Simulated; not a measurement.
# SrTi3: which structure is lowest, part 3 of 3

Which of 2 starting structures gives the lowest energy for SrTi3? Each is relaxed alike.

DFT PBE, scalar-relativistic, plane waves, PAW. Earlier steps stand in the parts before.

### Step 8. Relaxing cell and atoms (candidate B)

Contents of input.yaml:

```yaml
crystal:
  lattice:
    - [4.9254627478, 0.0, 0.0]
    - [0.0, 4.9254627478, 0.0]
    - [0.0, 0.0, 4.9254627478]
  atoms:
    - { symbol: Sr, position: [0.0, 0.0, 0.0] }
    - { symbol: Ti, position: [0.5, 0.0, 0.0] }
    - { symbol: Ti, position: [0.0, 0.5, 0.0] }
    - { symbol: Ti, position: [0.0, 0.0, 0.5] }
basis:
  ecutwfc: 420
kpoints:
  mp_grid: { grid: [10, 10, 10] }
hamiltonian:
  xc: pbe
scf:
  occupations: { method: gaussian, width: 0.1 }
output:
  forces: true
  stress: true
  eigenvalues: true
relax:
  adjacent_minimum: "off"
  f_tol: 0.01
  max_steps: 80
  cell: { stress_tol: 0.05 }
```

Started as:

```console
> dft run input.yaml --threads 1 --pin off --max-ram 2560MiB --backend cpu --events-out ev --progress --plain --runs-dir out
```

Output:

```text
Warning: RAYON_NUM_THREADS=1 ignored (pool sized by the plan → 1); use --threads N
Engine: dft, aarch64-unknown-linux-gnu
Pseudopotentials: kind: paw
Pseudopotential: Sr, paw, valence charge 10, recommended cutoff 420 eV (normal), Sr.paw
Pseudopotential: Ti, paw, valence charge 12, recommended cutoff 420 eV (normal), Ti.paw
Functional definition: PBE
  parameter kappa = 0.804
  parameter beta = 0.06672455060314922
  exchange = pbe_x(kappa = kappa, mu = beta*pi^2/3)
  correlation = pbe_c(beta = beta)
Crystal: 4 atoms, lattice volume = 119.493 Å³
Basis set: ecut = 420 eV, 2325 PW (Γ), exchange–correlation on 72×72×72 points (8 copies of the dense FFT grid, shifted against one another)
Bands: 28, of which v1, the nominal top of the filled ones, is band 23 counted from 1 (22 counted from 0)
Symmetry: 48 space group operations
Space group: Pm-3m (ITA 221), of the structure as read, at distance tolerance 4.9e-5 Å
k-points: 56 of 1000
Non-local potential: Sr, projectors of the file, l = 0: 3, l = 1: 2, l = 2: 2
Non-local potential: Ti, projectors of the file, l = 0: 3, l = 1: 2, l = 2: 3, l = 3: 1
PAW form: soft (Blöchl's): semilocal exchange-correlation on the pseudo side does not see the compensation charge
PAW one-centre angular grid: Sr, 110 points (default); XC on 64 Gauss nodes
PAW one-centre angular grid: Ti, 590 points (default); XC on 64 Gauss nodes
Initial density: superposition of atomic densities (neutral atoms: chi_scale 0, normalization atom), corrected by the library's trained network
Initial wavefunctions: pseudopotential atomic-orbital guess
Functional: x = pbe(κ = 0.804, μ = 0.2195149727645171), c = pbe(β = 0.06672455060314922)
SCF iter   1: F=—  HF=-11032.041592 eV  |F-HF|=—  |Δ(HF+E_count)|=         —  Δρ=2.61e-2  dr2=1.35e0  ethr=1.77e-3  ⟨swp⟩=6.9  Hψ=7459  notcnv=0
preconditioner: auto → LDOS  [metal: Δε(μ)=0.003 eV  Ē_g=1.627 eV  σ=0.100 eV  W_gap=0.02  n_scr=26 (ndim 8)  ℏωp=12.7 eV  f_vac=0.064  D(μ)=13.23/eV (n_scr^D=178)  β→1.0]
SCF iter   2: F=—  HF=-11031.786213 eV  |F-HF|=—  |Δ(HF+E_count)|=   2.55e-1  Δρ=1.50e-2  dr2=1.50e-1  ethr=1.77e-3  ⟨swp⟩=3.3  Hψ=3711  notcnv=0
SCF iter   3: F=—  HF=-11031.789614 eV  |F-HF|=—  |Δ(HF+E_count)|=   3.40e-3  Δρ=8.06e-3  dr2=8.85e-2  ethr=3.25e-4  ⟨swp⟩=2.2  Hψ=3189  notcnv=0
SCF iter   4: F=—  HF=-11031.775178 eV  |F-HF|=—  |Δ(HF+E_count)|=   1.44e-2  Δρ=3.58e-3  dr2=2.19e-2  ethr=1.92e-4  ⟨swp⟩=1.3  Hψ=1593  notcnv=0
SCF iter   5: F=—  HF=-11031.770834 eV  |F-HF|=—  |Δ(HF+E_count)|=   4.34e-3  Δρ=8.12e-4  dr2=1.03e-3  ethr=4.76e-5  ⟨swp⟩=2.0  Hψ=1974  notcnv=0
SCF iter   6: F=—  HF=-11031.770774 eV  |F-HF|=—  |Δ(HF+E_count)|=   5.99e-5  Δρ=1.27e-4  dr2=2.10e-5  ethr=2.23e-6  ⟨swp⟩=2.0  Hψ=2032  notcnv=0
SCF iter   7: F=—  HF=-11031.770660 eV  |F-HF|=—  |Δ(HF+E_count)|=   1.15e-4  Δρ=3.89e-5  dr2=1.57e-6  ethr=4.56e-8  ⟨swp⟩=2.2  Hψ=2247  notcnv=0
SCF iter   8: F=-11031.770661 eV  HF=-11031.770661 eV  |F-HF|=2.06e-9  |Δ(HF+E_count)|=   1.73e-6  Δρ=7.21e-6  dr2=5.31e-8  ethr=2.17e-10  ⟨swp⟩=5.2  Hψ=8343  notcnv=0
SCF 1 converged in 8 iterations: F = -11031.770661 eV  dr2 = 5.31e-8
relax step   1: F+E_penalty+E_count = -11031.77066144 eV  Δ(F+E_penalty+E_count) = +0.000e0 eV  max|allowed force component| = 1.290e-29 eV/Å  Δτ_max = 0.0000 Å  P = +0.237 GPa  Ω = 119.493 Å³  (8 SCF iters, dr2 threshold 1.00e-7 eV, accepted)
Crystal: 4 atoms, lattice volume = 120.077 Å³
Initial density: handed on by an earlier stage of this run
Initial wavefunctions: those handed on with the density
iter 1 solved again at ethr=1.23e-6 eV; its pass at ethr=3.10e-3 eV (dr2=5.66e-4 eV) is discarded
SCF iter   1: F=—  HF=-11031.771554 eV  |F-HF|=—  |Δ(HF+E_count)|=         —  Δρ=5.03e-4  dr2=5.43e-4  ethr=1.23e-6  ⟨swp⟩=2.4  Hψ=8880  notcnv=0
preconditioner: auto → LDOS  [metal: Δε(μ)=0.002 eV  Ē_g=1.479 eV  σ=0.100 eV  W_gap=0.01  n_scr=26 (ndim 8)  ℏωp=12.7 eV  f_vac=0.049  D(μ)=13.59/eV (n_scr^D=178)  β→1.0]
SCF iter   2: F=—  HF=-11031.771469 eV  |F-HF|=—  |Δ(HF+E_count)|=   8.45e-5  Δρ=4.88e-4  dr2=1.46e-4  ethr=1.18e-6  ⟨swp⟩=2.4  Hψ=2580  notcnv=0
SCF iter   3: F=—  HF=-11031.771431 eV  |F-HF|=—  |Δ(HF+E_count)|=   3.80e-5  Δρ=1.28e-4  dr2=3.93e-5  ethr=3.18e-7  ⟨swp⟩=2.2  Hψ=2883  notcnv=0
SCF iter   4: F=—  HF=-11031.771293 eV  |F-HF|=—  |Δ(HF+E_count)|=   1.38e-4  Δρ=5.16e-5  dr2=3.54e-6  ethr=8.54e-8  ⟨swp⟩=2.0  Hψ=1897  notcnv=0
SCF iter   5: F=—  HF=-11031.771292 eV  |F-HF|=—  |Δ(HF+E_count)|=   2.77e-7  Δρ=1.28e-5  dr2=2.27e-7  ethr=7.69e-9  ⟨swp⟩=2.0  Hψ=1956  notcnv=0
SCF iter   6: F=-11031.771292 eV  HF=-11031.771292 eV  |F-HF|=3.92e-8  |Δ(HF+E_count)|=   4.25e-8  Δρ=5.47e-6  dr2=4.84e-8  ethr=3.06e-10  ⟨swp⟩=5.9  Hψ=6108  notcnv=0
SCF 2 converged in 6 iterations: F = -11031.771292 eV  dr2 = 4.84e-8
relax step   2: F+E_penalty+E_count = -11031.77129246 eV  Δ(F+E_penalty+E_count) = -6.310e-4 eV  max|allowed force component| = 4.109e-30 eV/Å  Δτ_max = 0.0000 Å  P = +0.132 GPa  Ω = 120.077 Å³  energy of the carried Pulay correction = -4.091e-5 eV  (6 SCF iters, dr2 threshold 1.41e-7 eV, accepted)
Crystal: 4 atoms, lattice volume = 120.813 Å³
Basis set: ecut = 420 eV, 2373 PW (Γ), exchange–correlation on 72×72×72 points (8 copies of the dense FFT grid, shifted against one another)
iter 1 solved again at ethr=1.93e-6 eV; its pass at ethr=3.10e-3 eV (dr2=8.90e-4 eV) is discarded
SCF iter   1: F=—  HF=-11031.771895 eV  |F-HF|=—  |Δ(HF+E_count)|=         —  Δρ=6.36e-4  dr2=8.58e-4  ethr=1.93e-6  ⟨swp⟩=2.4  Hψ=8929  notcnv=0
preconditioner: auto → LDOS  [metal: Δε(μ)=0.007 eV  Ē_g=1.467 eV  σ=0.100 eV  W_gap=0.04  n_scr=26 (ndim 8)  ℏωp=12.6 eV  f_vac=0.050  D(μ)=13.75/eV (n_scr^D=178)  β→1.0]
SCF iter   2: F=—  HF=-11031.771762 eV  |F-HF|=—  |Δ(HF+E_count)|=   1.33e-4  Δρ=6.20e-4  dr2=2.37e-4  ethr=1.87e-6  ⟨swp⟩=2.4  Hψ=2625  notcnv=0
SCF iter   3: F=—  HF=-11031.771700 eV  |F-HF|=—  |Δ(HF+E_count)|=   6.26e-5  Δρ=1.61e-4  dr2=6.32e-5  ethr=5.15e-7  ⟨swp⟩=2.2  Hψ=2901  notcnv=0
SCF iter   4: F=—  HF=-11031.771553 eV  |F-HF|=—  |Δ(HF+E_count)|=   1.47e-4  Δρ=6.65e-5  dr2=5.72e-6  ethr=1.37e-7  ⟨swp⟩=2.0  Hψ=1902  notcnv=0
SCF iter   5: F=—  HF=-11031.771550 eV  |F-HF|=—  |Δ(HF+E_count)|=   2.59e-6  Δρ=1.63e-5  dr2=3.55e-7  ethr=1.24e-8  ⟨swp⟩=2.0  Hψ=1955  notcnv=0
SCF iter   6: F=—  HF=-11031.771550 eV  |F-HF|=—  |Δ(HF+E_count)|=   7.20e-8  Δρ=7.14e-6  dr2=8.36e-8  ethr=7.72e-10  ⟨swp⟩=2.0  Hψ=2158  notcnv=0
SCF iter   7: F=-11031.771550 eV  HF=-11031.771550 eV  |F-HF|=2.65e-9  |Δ(HF+E_count)|=   9.47e-9  Δρ=2.00e-6  dr2=6.74e-9  ethr=9.44e-11  ⟨swp⟩=5.5  Hψ=5771  notcnv=0
SCF 3 converged in 7 iterations: F = -11031.771550 eV  dr2 = 6.74e-9
relax step   3: F+E_penalty+E_count = -11031.77155042 eV  Δ(F+E_penalty+E_count) = -2.580e-4 eV  max|allowed force component| = 5.481e-30 eV/Å  Δτ_max = 0.0000 Å  P = +0.003 GPa  Ω = 120.813 Å³  energy of the carried Pulay correction = -9.224e-5 eV  (7 SCF iters, dr2 threshold 4.34e-8 eV, accepted)
Initial wavefunctions: pseudopotential atomic-orbital guess (no wavefunctions were taken with the density)
iter 1 solved again at ethr=6.01e-7 eV; its pass at ethr=3.10e-3 eV (dr2=2.76e-4 eV) is discarded
SCF iter   1: F=—  HF=-11031.771616 eV  |F-HF|=—  |Δ(HF+E_count)|=         —  Δρ=7.32e-5  dr2=1.68e-7  ethr=6.01e-7  ⟨swp⟩=3.6  Hψ=11677  notcnv=0
eigensolver tolerance schedule: the retry pair's looser diagonalisation over-reported the residual by 1640.55 of it (diagonalisation noise at 0.47 of the residual, at the tolerance the schedule requests for it); recorded, not acted on — ethr = c·dr2/N_el stays at c = 1.0e-1
preconditioner: auto → LDOS  [metal: Δε(μ)=0.006 eV  Ē_g=1.470 eV  σ=0.100 eV  W_gap=0.04  n_scr=26 (ndim 8)  ℏωp=12.6 eV  f_vac=0.049  D(μ)=13.62/eV (n_scr^D=178)  β→1.0]
SCF iter   2: F=—  HF=-11031.771638 eV  |F-HF|=—  |Δ(HF+E_count)|=   2.16e-5  Δρ=6.03e-6  dr2=3.06e-8  ethr=3.66e-10  ⟨swp⟩=3.3  Hψ=3753  notcnv=0
SCF iter   3: F=—  HF=-11031.771638 eV  |F-HF|=—  |Δ(HF+E_count)|=   3.94e-9  Δρ=2.74e-6  dr2=8.81e-9  ethr=6.64e-11  ⟨swp⟩=2.5  Hψ=2998  notcnv=0
SCF iter   4: F=—  HF=-11031.771638 eV  |F-HF|=—  |Δ(HF+E_count)|=  4.33e-10  Δρ=1.57e-6  dr2=2.51e-9  ethr=1.92e-11  ⟨swp⟩=2.4  Hψ=2341  notcnv=0
SCF iter   5: F=—  HF=-11031.771638 eV  |F-HF|=—  |Δ(HF+E_count)|=   5.32e-9  Δρ=5.59e-7  dr2=4.57e-10  ethr=5.45e-12  ⟨swp⟩=2.0  Hψ=1912  notcnv=0
SCF iter   6: F=-11031.771638 eV  HF=-11031.771638 eV  |F-HF|=1.27e-11  |Δ(HF+E_count)|=  4.60e-10  Δρ=1.00e-7  dr2=5.88e-12  ethr=1.00e-12  ⟨swp⟩=4.1  Hψ=6904  notcnv=0
SCF 4 converged in 6 iterations: F = -11031.771638 eV  dr2 = 5.88e-12
relax step   4: F+E_penalty+E_count = -11031.77163800 eV  Δ(F+E_penalty+E_count) = -8.758e-5 eV  max|allowed force component| = 5.941e-30 eV/Å  Δτ_max = 0.0000 Å  P = +0.002 GPa  Ω = 120.813 Å³  stress off target by 2.48e-3 GPa  SCF on the basis re-selected at this cell (its energy is not comparable with the rows above)  (6 SCF iters)
basis re-selected at this cell: Δ(F+E_penalty+E_count) = -8.758e-5 eV, ΔP = -0.001 GPa vs the last step (what re-selecting the basis moved, of the pressure what is left beyond the Pulay correction that the steps carried, after the strain that the cell walked since its last selection, with what the two solves' SCF thresholds leave and, on support functions, any second-order correction that the steps lacked; it is no measure of the basis error at this ecutwfc). This SCF's stress stands 2.48e-3 GPa from its target on what of the cell is left free (relax.cell.stress_tol is 5.00e-2 GPa) and its largest allowed force component is 5.94e-30 eV/Å (relax.f_tol is 1.00e-2 eV/Å): within both
SCF converged after 6 iterations
Free energy (F): -11031.771638 eV
Harris-Foulkes:  -11031.771638 eV  (|F-HF|=1.27e-11)
Internal energy: -11031.703561 eV  (E = F + TS)
E sigma→0 (E₀):  -11031.737600 eV
Entropy (-TS):   -0.068077 eV (-17.019 meV/atom)
Fermi energy:    6.805066 eV
--- Per-component energies (eV) ---
  E_band       = -822.740128
  E_kinetic    = 1069.483815
  E_local      = -4953.457688  (includes V_loc(G=0)·N_el)
  E_nonlocal   = 232.099910
  E_hartree    = 1954.975880
  E_xc         = -461.935422
  E_vxc        = -523.364343  (∫ρ·V_xc dr)
  E_paw        = -5840.899157  (= ΣΔE_a)
  E_vpaw       = -557.453985  (= ΣTr[D̂ρ^β])
  E_aug_tail   = 0.000376  (compensation charges beyond the density's cutoff)
  E_ewald      = -3031.971274
  E_smearing   = -0.068077  (= −TS)
  E_closure    = -0.000000  (closes the sum)
  Σ components = -11031.771638   (vs F -11031.771638, Δ=0.00e0)
--- Forces (eV/Å), atoms counted from 1 ---
  atom   1  Sr     0.00000000     0.00000000    -0.00000000
  atom   2  Ti    -0.00000000    -0.00000000     0.00000000
  atom   3  Ti     0.00000000     0.00000000    -0.00000000
  atom   4  Ti     0.00000000     0.00000000    -0.00000000
  max |Σ_I F_I| component: 4.31e-30 eV/Å
--- Stress (GPa, compression-positive) ---
        0.002478       0.000000       0.000000
        0.000000       0.002478       0.000000
        0.000000       0.000000       0.002478
  P = ⅓ Tr σ = 0.0025 GPa (0.025 kbar)
--- Band table (eV; the first three rows and the last of 56) ---
  k-point 0: bands = ["-50.5372", "-50.5217", "-50.5217", "-27.8288", "-26.9004", "-26.9004", "-26.9004", "-26.8671", "-26.8671", "-26.8671", "-26.7702", "-26.7702", "-26.7702", "-10.0322", "-10.0322", "-10.0322", "3.2840", "4.8546", "4.8546", "4.8546", "5.6208", "5.6208", "6.4963", "6.4963", "7.0013", "7.7682", "7.7682", "7.7682"]
  k-point 1: bands = ["-50.5368", "-50.5220", "-50.5217", "-27.8701", "-26.8993", "-26.8993", "-26.8926", "-26.8673", "-26.8673", "-26.8671", "-26.7710", "-26.7710", "-26.7283", "-10.0731", "-10.0340", "-10.0340", "3.3589", "4.8643", "4.9049", "4.9049", "5.6482", "5.7025", "6.5085", "6.5167", "7.0154", "7.7500", "7.7500", "7.7504"]
  k-point 2: bands = ["-50.5358", "-50.5229", "-50.5217", "-27.9638", "-26.8962", "-26.8962", "-26.8846", "-26.8682", "-26.8682", "-26.8672", "-26.7732", "-26.7732", "-26.6200", "-10.1787", "-10.0387", "-10.0387", "3.5719", "4.8904", "5.0471", "5.0471", "5.7193", "5.8417", "6.5699", "6.5816", "7.0630", "7.6882", "7.6882", "7.7034"]
  k-point 55: bands = ["-50.5264", "-50.5264", "-50.5264", "-28.5737", "-26.9033", "-26.9033", "-26.9033", "-26.8427", "-26.8427", "-26.8427", "-26.7170", "-26.7170", "-25.9205", "-10.4836", "-10.4836", "-10.4836", "6.1182", "6.1792", "6.1792", "6.1792", "6.7529", "6.7529", "6.7529", "6.9077", "6.9077", "6.9077", "8.0319", "8.0319"]
--- Relaxed structure (3 steps of the walk, 3 accepted, 1 SCFs on fresh bases) ---
  F+E_penalty+E_count = -11031.77163800 eV   max|allowed force component| = 5.941e-30 eV/Å   (the final SCF, on the basis selected at the relaxed cell)
  cell:  # Å, volume = 120.8133 Å³
    - [4.943542302197743, 4.81482486096809e-35, 8.024708101613482e-36]
    - [4.81482486096809e-35, 4.943542302197743, -3.209883240645393e-35]
    - [8.024708101613482e-36, -1.6049416203226965e-35, 4.943542302197743]
  atoms:
    - { symbol: Sr, position: [-2.122643251305322e-46, 3.935965889200506e-49, 7.408876967906885e-48] }
    - { symbol: Ti, position: [0.5, -1.1620379130067839e-46, -1.0372331648690288e-47] }
    - { symbol: Ti, position: [2.0263298373092972e-46, 0.5, 1.9263283456811977e-47] }
    - { symbol: Ti, position: [1.4484363450387693e-46, -5.693256108967386e-47, 0.5] }
```

Wall time 55 s (1 thread of Arm Neoverse V1, shared host); peak memory 0.46 GiB.

The steps of the relaxation:

| step | E - E(step 1) (eV/cell) | largest force component (eV/Å) | pressure (GPa) | volume (Å³) |
| --- | --- | --- | --- | --- |
| 1 | 0.0000 | 0.0000 | 0.24 | 119.49 |
| 2 | -0.0006 | 0.0000 | 0.13 | 120.08 |
| 3 | -0.0009 | 0.0000 | 0.00 | 120.81 |
| 4 | -0.0010 | 0.0000 | 0.00 | 120.81 |

Step 1 is the start. Step 4 repeats the geometry before it on a plane-wave basis chosen anew for that cell, so its energy need not be comparable with the rows above.

|  | before | after | change |
| --- | --- | --- | --- |
| a (Å) | 4.925 | 4.944 | +0.4 % |
| b (Å) | 4.925 | 4.944 | +0.4 % |
| c (Å) | 4.925 | 4.944 | +0.4 % |
| volume (Å³/atom) | 29.87 | 30.20 | +1.1 % |
| shortest distance (Å) | 2.463 | 2.472 | +0.4 % |
| space group (0.01 Å) | Pm-3m | Pm-3m | same |

Forces and stress were held to the start's 48 operations: a distortion of lower symmetry was not tested.

### Step 9. Ranking

What follows sums up all 3 parts.

Formation energies count from the elements, computed with the same settings in runs not shown here.

| candidate | start | space group at the end | atoms | volume (Å³/atom) | energy above the lowest (meV/atom) | gap on the mesh (eV) | formation energy (eV/atom) |
| --- | --- | --- | --- | --- | --- | --- | --- |
| A | Li3N type (P6/mmm, No. 191) | P6/mmm | 4 | 27.34 | 0.0 | 0.00 | +2.060 |
| B | ReO3 type (Pm-3m, No. 221) | Pm-3m | 4 | 30.20 | 811.2 | 0.00 | +2.871 |

The lowest is A, in P6/mmm; B follows 811 meV/atom higher. The ranking holds among these candidates alone. The lowest formation energy here, +2.06 eV/atom, is positive, so the elements lie lower than the structures tried; another structure of the compound can lie lower.
